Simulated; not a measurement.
**H on a two-dimensional sheet of GaP of the honeycomb type: a probe moved over the surface at fixed height**

A grid of calculations on H on a two-dimensional sheet of GaP of the honeycomb type (2 atoms of substrate and one adsorbate in a 1 × 1 cell), to see where the energy is lowest and how it rises around there.

Program: an electronic-structure code. Level of theory: DFT PBE+D3(BJ), scalar-relativistic, plane waves, PAW. These are calculated values, not measurements.

3 further runs of the same task are left out: 3 set aside as unsound or not needed.

## 1. The structure to begin with

It takes space group P3m1 (No. 156, trigonal). The conventional cell has a = 3.881 Å, b = 3.881 Å, c = 28.000 Å, α = 90.00°, β = 90.00°, γ = 120.00°. Ga (site symmetry 3m) is surrounded by 3 P at 2.28 Å. Around P (site symmetry 3m) lie 3 Ga at 2.28 Å.

As a file:

```xyz
2
Lattice="3.8812 0.0000 0.0000 -1.9406 3.3612 0.0000 0.0000 0.0000 28.0000" Properties=species:S:1:pos:R:3 pbc="T T T"
Ga    0.0000    2.2408   14.1984
P     1.9406    1.1204   13.8016
```

This sheet was relaxed beforehand with the same method; its gap on the mesh is 1.76 eV.

## 2. The grid

Atoms count from 1 in the order of the input.

H is moved over the surface cell at a fixed height above a rigid substrate; the origin of the map has the adsorbate above Ga1; the height is held at 2.80 Å.

- position of H3 along the first surface vector, from above Ga1: 6 values from 0.000 to 0.833, periodic
- position of H3 along the second surface vector, from above Ga1: 6 values from 0.000 to 0.833, periodic

Nothing else is relaxed. Points are written as (first, second).

The two vectors of the plane (Å): (3.881, 0.000, 0.000); (-1.941, 3.361, 0.000).

Of the runs on the grid, 8 are shown in the steps below; the others differ only in the two coordinates.

## 3. Point (0/6, 0/6) of the map's two axes

A dipole layer in the vacuum cancels the field that periodic copies would set up if the slab's two faces differ.

File input.yaml:

```yaml
crystal:
  lattice:
    - [3.881207887, 0.0, 0.0]
    - [-1.9406039435, 3.3612246275, 0.0]
    - [0.0, 0.0, 17.4968054408]
  atoms:
    - { symbol: Ga, position: [0.3333333333, 0.6666666667, 0.2512918976] }
    - { symbol: P, position: [0.6666666667, 0.3333333333, 0.228613161] }
    - { symbol: H, position: [0.3333333333, 0.6666666667, 0.4113211103], spin: 1.0 }
basis:
  ecutwfc: 420
kpoints:
  mp_grid: { grid: [9, 9, 1] }
hamiltonian:
  xc: pbe
  pseudopotentials: { kind: paw, paw: { folder: soft_1 } }
  dispersion: d3bj
scf:
  occupations: { method: gaussian, width: 0.05 }
output:
  forces: true
  eigenvalues: true
  populations: true
magnetization:
  spin_polarized: true
efield:
  axis: 3
  dipole_correction: true
  ramp_width: 0.04
```

On the command line:

```console
dft run input.yaml --threads 1 --pin off --max-ram 3072MiB --backend cpu --events-out ev --progress --plain --runs-dir out
```

What it wrote (excerpt; [...] marks lines left out):

```text
Warning: RAYON_NUM_THREADS=1 ignored (pool sized by the plan → 1); use --threads N
[...]
Pseudopotentials: kind: paw
Pseudopotential: Ga, paw, valence charge 13, recommended cutoff 420 eV (normal), <dir>
Pseudopotential: P, paw, valence charge 5, recommended cutoff 420 eV (normal), <dir>
Pseudopotential: H, paw, valence charge 1, recommended cutoff 420 eV (normal), <dir>
Functional definition: PBE
[...]
Crystal: 3 atoms, lattice volume = 228.257 Å³
Basis set: ecut = 420 eV, 4487 PW (Γ), exchange–correlation on 54×54×240 points (8 copies of the dense FFT grid, shifted against one another)
Bands: 14, of which v1, the nominal top of the filled ones, is band 10 counted from 1 (9 counted from 0)
Symmetry: 6 space group operations
[...]
Work function:   Φ+ = 4.5012 eV   Φ− = 5.0939 eV
Levels:          The Fermi level and band energies are counted from a zero that moves with the ramp; work functions are not
[...]
--- Forces (eV/Å), atoms counted from 1 ---
  atom   1  Ga     0.00000000     0.00000000     0.27477335
  atom   2  P      0.00000000     0.00000000    -0.03743920
  atom   3  H     -0.00000000     0.00000000    -0.23733559
[...]
--- Band table (eV; the first three rows and the last of 24) ---
  k-point 0 ↑: bands = ["-17.6006", "-17.4777", "-17.4777", "-17.4103", "-17.4103", "-14.1669", "-6.5883", "-4.8185", "-3.5635", "-3.5635", "-1.3272", "1.4346", "1.7683", "1.7683"]
[...]
--- Löwdin populations: 3 sites ---
  site symbol       q [e]    m [muB]
     0     Ga     12.8180    -0.0461
     1      P      5.1298     0.1317
     2      H      0.9768     0.9118
  spilling = 0.003969 (of n_electrons = 19.000000)
```

Run time: 14 s. Hardware: 1 thread of Intel Xeon Platinum 8259CL at 2.50GHz (Skylake/Cascade Lake), shared host; peak memory 0.45 GiB.

This gives gap on the mesh 1.07 eV; ionisation potential 5.04 eV (top face), 5.63 eV (bottom face); electron affinity 3.96 eV (top face), 4.56 eV (bottom face); dipole along +c 0.043 e·Å per cell.

## 4. Point (2/6, 4/6) of the map's two axes

Edit input.yaml of step 3 so:

```diff
@@ -8,3 +8,3 @@
     - { symbol: P, position: [0.6666666667, 0.3333333333, 0.228613161] }
-    - { symbol: H, position: [0.3333333333, 0.6666666667, 0.4113211103], spin: 1.0 }
+    - { symbol: H, position: [0.6666666667, 1.3333333333, 0.4113211103], spin: 1.0 }
 basis:
```

On the command line:

```console
dft run input.yaml --threads 1 --pin off --max-ram 3072MiB --backend cpu --events-out ev --progress --plain --runs-dir out
```

What it wrote (excerpt; [...] marks lines left out):

```text
[...]
this state was not tested for a lower state beside it, because the mixer in use, unlike msr1, does not test its closes by its own steps (another_mixer; see scf.mixing.algorithm and scf.lower_state_search)
SCF converged after 12 iterations
[...]
--- Band table (eV; the first three rows and the last of 24) ---
  k-point 0 ↑: bands = ["-17.8064", "-17.6755", "-17.6755", "-17.6132", "-17.6132", "-14.3311", "-6.3920", "-4.8753", "-3.7331", "-3.7331", "-1.5286", "1.4294", "1.5919", "1.5919"]
[...]
--- Löwdin populations: 3 sites ---
  site symbol       q [e]    m [muB]
     0     Ga     12.7756    -0.0245
     1      P      5.1375     0.0624
     2      H      1.0115     0.9599
  spilling = 0.003968 (of n_electrons = 19.000000)
```

Run time: 18 s. Hardware: 1 thread of Intel Xeon Platinum 8259CL at 2.50GHz (Skylake/Cascade Lake), shared host; peak memory 0.46 GiB.

From the log: gap on the mesh 1.56 eV; ionisation potential 5.38 eV (top face), 5.60 eV (bottom face); electron affinity 3.82 eV (top face), 4.04 eV (bottom face); dipole along +c 0.016 e·Å per cell.

## 5. Changing settings: preconditioner ldos, ecutwfc left out

Edit input.yaml of step 4 so:

```diff
@@ -9,4 +9,2 @@
     - { symbol: H, position: [0.6666666667, 1.3333333333, 0.4113211103], spin: 1.0 }
-basis:
-  ecutwfc: 420
 kpoints:
@@ -19,2 +17,3 @@
   occupations: { method: gaussian, width: 0.05 }
+  mixing: { preconditioner: ldos }
 output:
@@ -22,3 +21,2 @@
   eigenvalues: true
-  populations: true
 magnetization:
```

On the command line:

```console
dft run input.yaml --threads 1 --pin off --max-ram 3072MiB --backend cpu --events-out ev --progress --plain --runs-dir out
```

What it wrote:

```text
Warning: RAYON_NUM_THREADS=1 ignored (pool sized by the plan → 1); use --threads N
Engine: dft, x86_64-unknown-linux-gnu
[... 5 set-up lines as earlier in the session ...]
  parameter kappa = 0.804
  parameter beta = 0.06672455060314922
  exchange = pbe_x(kappa = kappa, mu = beta*pi^2/3)
  correlation = pbe_c(beta = beta)
Crystal: 3 atoms, lattice volume = 228.257 Å³
Basis set: ecut = 420 eV, 4487 PW (Γ), exchange–correlation on 54×54×240 points (8 copies of the dense FFT grid, shifted against one another)
Bands: 14, of which v1, the nominal top of the filled ones, is band 10 counted from 1 (9 counted from 0)
[... 1 set-up line as earlier in the session ...]
k-points: 12 of 81 (time reversal used)
Non-local potential: Ga, projectors of the file, l = 0: 2, l = 1: 2, l = 2: 3, l = 3: 1
Non-local potential: P, projectors of the file, l = 0: 2, l = 1: 2, l = 2: 1
Non-local potential: H, projectors of the file, l = 0: 2, l = 1: 1
PAW form: soft (Blöchl's): semilocal exchange-correlation on the pseudo side does not see the compensation charge
PAW one-centre angular grid: Ga, 590 points (default); XC on 64 Gauss nodes
PAW one-centre angular grid: P, 110 points (default); XC on 64 Gauss nodes
PAW one-centre angular grid: H, 110 points (default); XC on 64 Gauss nodes
Starting moments: Σ|m| = 1 μB on 1 of 3 sites
Initial wavefunctions: pseudopotential atomic-orbital guess
Functional: x = pbe(κ = 0.804, μ = 0.2195149727645171), c = pbe(β = 0.06672455060314922)
spin=Collinear: LDOS preconditioning applied to the charge; magnetization (m = ρ↑ − ρ↓) channel mixes plain (no charge-response kernel on spin).
SCF iter   1: F=—  HF=-4553.045063 eV  |F-HF|=—  |Δ(HF+E_count)|=         —  Δρ=1.15e-2 (↑1.15e-2 ↓1.06e-2)  dr2=1.71e0  dr2_m=7.92e-3  M=1.000 μB ∫|m|=1.009 μB  β_m=1.00  ethr=3.10e-3  p=-0.000 e·Å  D=-1.27e-6 V/Å  ΔV_dip=0.00 eV  dr2_dipole=3.17e-2  V_vac-E_F(+/−)=5.92/5.92 eV  ⟨swp⟩=9.4  Hψ=2816  notcnv=0
efield: sawtooth ramp at fractional position 0.8000 (placed from the atoms, in the widest stretch of the axis that holds none; the zero of the levels goes with the place), width 0.0400; the density the first Hamiltonian is built on has a dipole p = -0.000 e·Å; the dipole correction subtracts the counter field D = -1.27e-6 V/Å, which shifts the + side's vacuum level by +0.00 eV against the − side's; the planar-averaged density in the ramp window peaks in size at 2.1e-6 e/Å³
SCF iter   2: F=—  HF=-4552.657357 eV  |F-HF|=—  |Δ(HF+E_count)|=   3.88e-1  Δρ=6.44e-3 (↑6.44e-3 ↓6.01e-3)  dr2=3.12e-1  dr2_m=2.58e-3  M=1.000 μB ∫|m|=1.024 μB  β_m=1.00  ethr=3.10e-3  p=0.085 e·Å  D=6.72e-2 V/Å  ΔV_dip=-1.18 eV  dr2_dipole=1.72e-2  V_vac-E_F(+/−)=4.57/5.75 eV  ⟨swp⟩=3.4  Hψ=857  notcnv=0  defer=12
spin-set hold released at iteration 2 (site moments show no strong build): the magnetisation degrees of freedom join the quasi-Newton model from the next iteration; the mixer history was kept
SCF iter   3: F=—  HF=-4552.615963 eV  |F-HF|=—  |Δ(HF+E_count)|=   4.14e-2  Δρ=4.18e-3 (↑4.18e-3 ↓3.87e-3)  dr2=9.91e-2  dr2_m=9.92e-4  M=1.000 μB ∫|m|=1.029 μB  β_m=0.30  ethr=1.64e-3  p=0.018 e·Å  D=1.42e-2 V/Å  ΔV_dip=-0.25 eV  dr2_dipole=7.29e-4  V_vac-E_F(+/−)=4.79/5.04 eV  ⟨swp⟩=3.1  Hψ=711  notcnv=0  defer=12
SCF iter   4: F=—  HF=-4552.609229 eV  |F-HF|=—  |Δ(HF+E_count)|=   6.73e-3  Δρ=1.86e-3 (↑1.86e-3 ↓1.74e-3)  dr2=1.68e-2  dr2_m=1.17e-4  M=1.000 μB ∫|m|=1.036 μB  β_m=0.44  ethr=5.21e-4  p=0.021 e·Å  D=1.66e-2 V/Å  ΔV_dip=-0.29 eV  dr2_dipole=8.50e-5  V_vac-E_F(+/−)=4.55/4.84 eV  ⟨swp⟩=2.7  Hψ=512  notcnv=0  defer=12
SCF iter   5: F=—  HF=-4552.610229 eV  |F-HF|=—  |Δ(HF+E_count)|=   1.00e-3  Δρ=2.77e-4 (↑2.77e-4 ↓2.34e-4)  dr2=2.46e-4  dr2_m=3.74e-5  M=1.000 μB ∫|m|=1.036 μB  β_m=0.48  ethr=8.87e-5  p=0.013 e·Å  D=1.01e-2 V/Å  ΔV_dip=-0.18 eV  dr2_dipole=1.82e-5  V_vac-E_F(+/−)=4.62/4.80 eV  ⟨swp⟩=2.5  Hψ=517  notcnv=0  defer=12
SCF iter   6: F=—  HF=-4552.610450 eV  |F-HF|=—  |Δ(HF+E_count)|=   2.21e-4  Δρ=1.19e-4 (↑1.19e-4 ↓9.55e-5)  dr2=3.12e-5  dr2_m=1.19e-5  M=1.000 μB ∫|m|=1.035 μB  β_m=0.65  ethr=1.30e-6  p=0.015 e·Å  D=1.17e-2 V/Å  ΔV_dip=-0.20 eV  dr2_dipole=2.68e-7  V_vac-E_F(+/−)=4.61/4.82 eV  ⟨swp⟩=2.9  Hψ=626  notcnv=0  defer=12
SCF iter   7: F=—  HF=-4552.610529 eV  |F-HF|=—  |Δ(HF+E_count)|=   7.99e-5  Δρ=2.20e-5 (↑2.20e-5 ↓2.18e-5)  dr2=1.76e-6  dr2_m=7.31e-7  M=1.000 μB ∫|m|=1.034 μB  β_m=0.69  ethr=1.64e-7  p=0.016 e·Å  D=1.24e-2 V/Å  ΔV_dip=-0.22 eV  dr2_dipole=2.32e-7  V_vac-E_F(+/−)=4.60/4.82 eV  ⟨swp⟩=2.6  Hψ=540  notcnv=0  defer=12
SCF iter   8: F=—  HF=-4552.610532 eV  |F-HF|=—  |Δ(HF+E_count)|=   2.36e-6  Δρ=1.00e-5 (↑1.00e-5 ↓8.94e-6)  dr2=6.60e-8  dr2_m=1.70e-7  M=1.000 μB ∫|m|=1.033 μB  β_m=0.77  ethr=5.26e-10  p=0.016 e·Å  D=1.25e-2 V/Å  ΔV_dip=-0.22 eV  dr2_dipole=5.35e-9  V_vac-E_F(+/−)=4.60/4.82 eV  ⟨swp⟩=9.6  Hψ=2244  notcnv=0
SCF iter   9: F=—  HF=-4552.610532 eV  |F-HF|=—  |Δ(HF+E_count)|=   6.28e-7  Δρ=2.88e-6 (↑2.82e-6 ↓2.88e-6)  dr2=8.70e-9  dr2_m=1.58e-8  M=1.000 μB ∫|m|=1.033 μB  β_m=0.88  ethr=3.48e-10  p=0.016 e·Å  D=1.26e-2 V/Å  ΔV_dip=-0.22 eV  dr2_dipole=5.48e-10  V_vac-E_F(+/−)=4.60/4.82 eV  ⟨swp⟩=6.5  Hψ=1666  notcnv=0
SCF iter  10: F=-4552.610532 eV  HF=-4552.610532 eV  |F-HF|=6.18e-11  |Δ(HF+E_count)|=   5.22e-8  Δρ=7.16e-7 (↑7.16e-7 ↓6.27e-7)  dr2=2.07e-9  dr2_m=7.83e-10  M=1.000 μB ∫|m|=1.033 μB  ethr=4.58e-11  p=0.016 e·Å  D=1.26e-2 V/Å  ΔV_dip=-0.22 eV  dr2_dipole=3.07e-10  V_vac-E_F(+/−)=4.60/4.82 eV  ⟨swp⟩=5.3  Hψ=1184  notcnv=0
SCF 1 converged in 10 iterations: F = -4552.610532 eV  dr2 = 2.07e-9
SCF converged after 10 iterations
Magnetization: 1.0000 μB (10.0000 up, 9.0000 down)
Absolute magnetization: 1.0336 μB (∫|ρ↑−ρ↓|, with the PAW one-centre terms)
Spin contamination: 0.0019 ħ² per cell (⟨S²⟩ above its minimum at these occupations)
Per-site moments (μB) at R_I (Å): [(0.0009939366266667686, 0.9387173943077247), (0.03267733746788493, 0.9387173943077247), (0.8601610624552318, 1.318682244573231)]
Free energy (F): -4552.610532 eV
Harris-Foulkes:  -4552.610532 eV  (|F-HF|=6.18e-11)
Internal energy: -4552.610532 eV  (E = F + TS)
E sigma→0 (E₀):  -4552.610532 eV
Fermi energy:    -2.364805 eV
Dipole field:    D = 0.012635 V/Å  (p = 0.015938 e·Å, saw-weighted, corrected)
Work function:   Φ+ = 4.5994 eV   Φ− = 4.8205 eV
Levels:          The Fermi level and band energies are counted from a zero that moves with the ramp; work functions are not
--- Per-component energies (eV) ---
  E_band       = -243.568545
  E_kinetic    = 190.475758
  E_local      = -6998.578108  (includes V_loc(G=0)·N_el)
  E_nonlocal   = -60.686573
  E_hartree    = 3581.685741
  E_xc         = -143.008544
  E_vxc        = -125.467697  (∫ρ·V_xc dr)
  E_paw        = -2548.867207  (= ΣΔE_a)
  E_vpaw       = -412.959227  (= ΣTr[D̂ρ^β])
  E_aug_tail   = -0.000973  (compensation charges beyond the density's cutoff)
  E_efield     = 0.000101  (sawtooth field / dipole correction)
  E_vefield    = 0.278353  (∫n·V_field dr)
  E_ewald      = 1426.679438
  E_disp       = -0.310165  (pairwise vdW)
  E_smearing   = -0.000000  (= −TS)
  E_closure    = 0.000000  (closes the sum)
  Σ components = -4552.610532   (vs F -4552.610532, Δ=0.00e0)
--- Forces (eV/Å), atoms counted from 1 ---
  atom   1  Ga     0.00000000     0.00000000     0.05530843
  atom   2  P      0.00000000     0.00000000    -0.02278186
  atom   3  H     -0.00000000    -0.00000000    -0.03255420
  max |Σ_I F_I| component: 2.76e-5 eV/Å
--- Band table (eV; the first three rows and the last of 24) ---
  k-point 0 ↑: bands = ["-17.8065", "-17.6757", "-17.6757", "-17.6134", "-17.6134", "-14.3313", "-6.3919", "-4.8753", "-3.7333", "-3.7333", "-1.5287", "1.4294", "1.5918", "1.5918"]
  k-point 1 ↑: bands = ["-17.8000", "-17.6789", "-17.6713", "-17.6154", "-17.6116", "-14.2045", "-6.3060", "-5.0586", "-4.5693", "-3.9704", "-0.6754", "1.4136", "1.6676", "2.0287"]
  k-point 2 ↑: bands = ["-17.7865", "-17.6851", "-17.6620", "-17.6202", "-17.6054", "-13.8338", "-6.7298", "-5.9529", "-4.4626", "-4.4276", "-0.3896", "1.0884", "2.2663", "2.4364"]
  k-point 11 ↓: bands = ["-17.7456", "-17.6983", "-17.6564", "-17.6236", "-17.5929", "-12.2232", "-9.4691", "-6.8769", "-3.3312", "-1.1223", "0.2345", "2.3832", "2.9730", "4.3868"]
```

It took 14 s on 1 thread of Intel Xeon Platinum 8259CL at 2.50GHz (Skylake/Cascade Lake), shared host; peak memory 0.47 GiB.

| run | ending | energy change | gap (eV) | abs. moment (μB) | force (eV/Å) | cycles | time |
| --- | --- | --- | --- | --- | --- | --- | --- |
| step 4 | converged | 0 | 1.56 | 1.03 | 0.06 | 12 | 18 s |
| variant | converged | 0.0 meV/atom | 1.56 | 1.03 | 0.06 | 10 | 14 s |

The changed mixing doesn't alter the result here (within 0.5 meV/atom). Cost: 10 SCF cycles against 12.

(Continued in part 2 of 3.)
